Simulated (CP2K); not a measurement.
# CH4FGe (SMILES [CH3][GeH][F]): GFN2-xTB

What is the energy difference between two shapes of CH4FGe at GFN2-xTB? 

Program for the calculation: CP2K 2026.2.

4 further runs of the same task are left out: 4 set aside as unsound or not needed.

**1. The structure to begin with**

CH4FGe: 7 atoms, total charge 0, spin state doublet. SMILES: `[CH3][GeH][F]`. The shape comes from GFN2-xTB, which is rough for such elements, and wasn't checked as a minimum.

Bond lengths: C1–Ge2 2.051 Å, Ge2–F3 1.804 Å, C1–H4 1.084 Å, C1–H5 1.085 Å, C1–H6 1.085 Å, Ge2–H7 1.619 Å. Angles: C1–Ge2–F3 98.1°, C1–Ge2–H7 108.4°, F3–Ge2–H7 94.3°, Ge2–C1–H4 110.1°, Ge2–C1–H5 105.5°, Ge2–C1–H6 110.1°, H4–C1–H5 110.8°, H4–C1–H6 110.2°, H5–C1–H6 110.1°.

**2. A single-point energy at GFN2-xTB**

Input file gas.inp:

```
&GLOBAL
  PROJECT_NAME gas
  RUN_TYPE ENERGY
  PRINT_LEVEL MEDIUM
&END GLOBAL
&FORCE_EVAL
  METHOD Quickstep
  &DFT
    MULTIPLICITY 2
    UNRESTRICTED_KOHN_SHAM T
    # Quickstep
    &QS
      METHOD XTB
      EPS_DEFAULT 1.0E-10
      &XTB
        GFN_TYPE TBLITE
        &TBLITE
          METHOD GFN2
        &END TBLITE
        CHECK_ATOMIC_CHARGES F
      &END XTB
    &END QS
    &POISSON
      PERIODIC NONE
      POISSON_SOLVER ANALYTIC
    &END POISSON
    &SCF
      SCF_GUESS ATOMIC
      EPS_SCF 1.0E-06
      MAX_SCF 150
      ADDED_MOS 2
      &DIAGONALIZATION
        ALGORITHM STANDARD
      &END DIAGONALIZATION
      &MIXING
        METHOD DIRECT_P_MIXING
        ALPHA 0.4
      &END MIXING
      &SMEAR ON
        METHOD FERMI_DIRAC
        ELECTRONIC_TEMPERATURE [K] 300
      &END SMEAR
    &END SCF
    &PRINT
      &MOMENTS
        PERIODIC F
        REFERENCE COM
        MAX_MOMENT 1
      &END MOMENTS
      &MO ON
        ENERGIES T
        OCCUPATION_NUMBERS T
        NDIGITS 6
        &EACH
          QS_SCF 0
        &END EACH
        ADD_LAST NUMERIC
      &END MO
      &HIRSHFELD OFF
      &END HIRSHFELD
    &END PRINT
  &END DFT
  # structure
  &SUBSYS
    # box in angstrom
    &CELL
      ABC 19.5 19.4 17.8
      PERIODIC NONE
    &END CELL
    &COORD
      C     -0.646310     0.514260    -0.357870
      Ge     1.005190    -0.698820    -0.267060
      F      0.365860    -1.909610     0.908110
      H     -0.401010     1.440620    -0.864670
      H     -0.925330     0.700860     0.674200
      H     -1.453580     0.007260    -0.875640
      H      2.055180    -0.054580     0.782930
    &END COORD
    &TOPOLOGY
      &CENTER_COORDINATES
      &END CENTER_COORDINATES
    &END TOPOLOGY
  &END SUBSYS
&END FORCE_EVAL
```

Started as:

```console
$ OMP_NUM_THREADS=1 cp2k.psmp gas.inp > gas.out
```

What it wrote:

```text
CP2K| version string:                                       CP2K version 2026.2
[...]
 GLOBAL| Method name                                                        CP2K
[...]
 GLOBAL| Run type                                                         ENERGY
[...]
                             - Atoms:                                          7
[...]
                             - Spherical basis functions:                     21
[...]
 Number of electrons:                                                         10
[...]
  *** SCF run converged in    17 steps ***
[...]
  Fermi energy:                                                -0.35846713547773
[...]
 TB_DIPOLE| Moment [Debye]          0.20325007       2.09547639      -1.83214349
 TB_DIPOLE| Derivative [a.u.]       0.00000000       0.00000000       0.00000000
[...]
 ENERGY| Total FORCE_EVAL ( QS ) energy [hartree]            -10.847325717081064
[...]
```

Run time: 0.44 s. Hardware: 1 thread of Arm Neoverse N1, shared host; peak memory 0.14 GiB.

**3. The distorted shape, same level**

Input file calc.inp:

```
&FORCE_EVAL
 METHOD QS
 &DFT
  CHARGE 0
  MULTIPLICITY 2
  SPIN_POLARIZED T
  &QS
   METHOD XTB
   EPS_DEFAULT 1.0E-10
   &XTB
    GFN_TYPE TBLITE
    &TBLITE
     METHOD GFN2
    &END TBLITE
    CHECK_ATOMIC_CHARGES F
   &END XTB
  &END QS
  # no periodic images
  &POISSON
   PERIODIC NONE
   POISSON_SOLVER ANALYTIC
  &END POISSON
  # SCF settings
  &SCF
   SCF_GUESS ATOMIC
   EPS_SCF 1.0E-06
   MAX_SCF 150
   ADDED_MOS 2
   &DIAGONALIZATION
    ALGORITHM STANDARD
   &END DIAGONALIZATION
   &MIXING
    METHOD DIRECT_P_MIXING
    ALPHA 0.4
   &END MIXING
   &SMEAR ON
    METHOD FERMI_DIRAC
    ELECTRONIC_TEMPERATURE [K] 300
   &END SMEAR
  &END SCF
  &PRINT
   &MOMENTS
    PERIODIC F
    REFERENCE COM
    MAX_MOMENT 1
   &END MOMENTS
   &MO ON
    ENERGIES T
    OCCUPATION_NUMBERS T
    NDIGITS 6
    &EACH
     QS_SCF 0
    &END EACH
    ADD_LAST NUMERIC
   &END MO
   &HIRSHFELD OFF
   &END HIRSHFELD
  &END PRINT
 &END DFT
 # atoms, cell and kinds
 &SUBSYS
  &CELL
   ABC [angstrom] 19.5 19.2 17.7
   PERIODIC NONE
  &END CELL
  &COORD
   C     -0.640591     0.626429    -0.402307
   Ge     0.850615    -0.736112    -0.150911
   F      0.350827    -1.893328     0.873513
   H     -0.350255     1.299586    -0.875995
   H     -1.041309     0.658921     0.745138
   H     -1.594738     0.102435    -0.687451
   H      1.919962    -0.029341     0.677784
  &END COORD
  &TOPOLOGY
   &CENTER_COORDINATES
   &END CENTER_COORDINATES
  &END TOPOLOGY
 &END SUBSYS
&END FORCE_EVAL
&GLOBAL
 PROJECT calc
 RUN_TYPE ENERGY
 PRINT_LEVEL MEDIUM
&END GLOBAL
```

Started as:

```console
$ OMP_NUM_THREADS=1 cp2k.psmp -i calc.inp -o calc.out
```

What it wrote:

```text
CP2K| version string:                                       CP2K version 2026.2
[...]
 GLOBAL| Method name                                                        CP2K
[...]
 GLOBAL| Run type                                                         ENERGY
[...]
                             - Atoms:                                          7
[...]
                             - Spherical basis functions:                     21
[...]
 Number of electrons:                                                         10
[...]
  *** SCF run converged in    14 steps ***
[...]
  Fermi energy:                                                -0.33590965555497
[...]
 TB_DIPOLE| Moment [Debye]         -0.03398920       1.68264088      -1.38742947
 TB_DIPOLE| Derivative [a.u.]       0.00000000       0.00000000       0.00000000
[...]
 ENERGY| Total FORCE_EVAL ( QS ) energy [hartree]            -10.774067950371457
[...]
```

Run time: 0.42 s. Hardware: 1 thread of Arm Neoverse N1, shared host; peak memory 0.14 GiB.

**4. Summary of results**

At GFN2-xTB:

```
                                                  quantity         value
                                 first shape: total energy  -10.84733 Eh
    first shape: dipole moment (from atomic charges alone)        2.79 D
           first shape: HOMO energy (highest over α and β)      -9.96 eV
            first shape: LUMO energy (lowest over α and β)      -9.55 eV
                             distorted shape: total energy  -10.77407 Eh
distorted shape: dipole moment (from atomic charges alone)        2.18 D
       distorted shape: HOMO energy (highest over α and β)      -9.34 eV
        distorted shape: LUMO energy (lowest over α and β)      -8.94 eV
                    energy change with the atoms displaced      1.993 eV
```

With the atoms displaced the energy rises by 1.99 eV (192 kJ/mol). The dipole (first shape) comes from point charges on the atoms alone, without atomic dipoles, so it is partial. The dipole (distorted shape) comes from point charges on the atoms alone, without atomic dipoles, so it is partial.
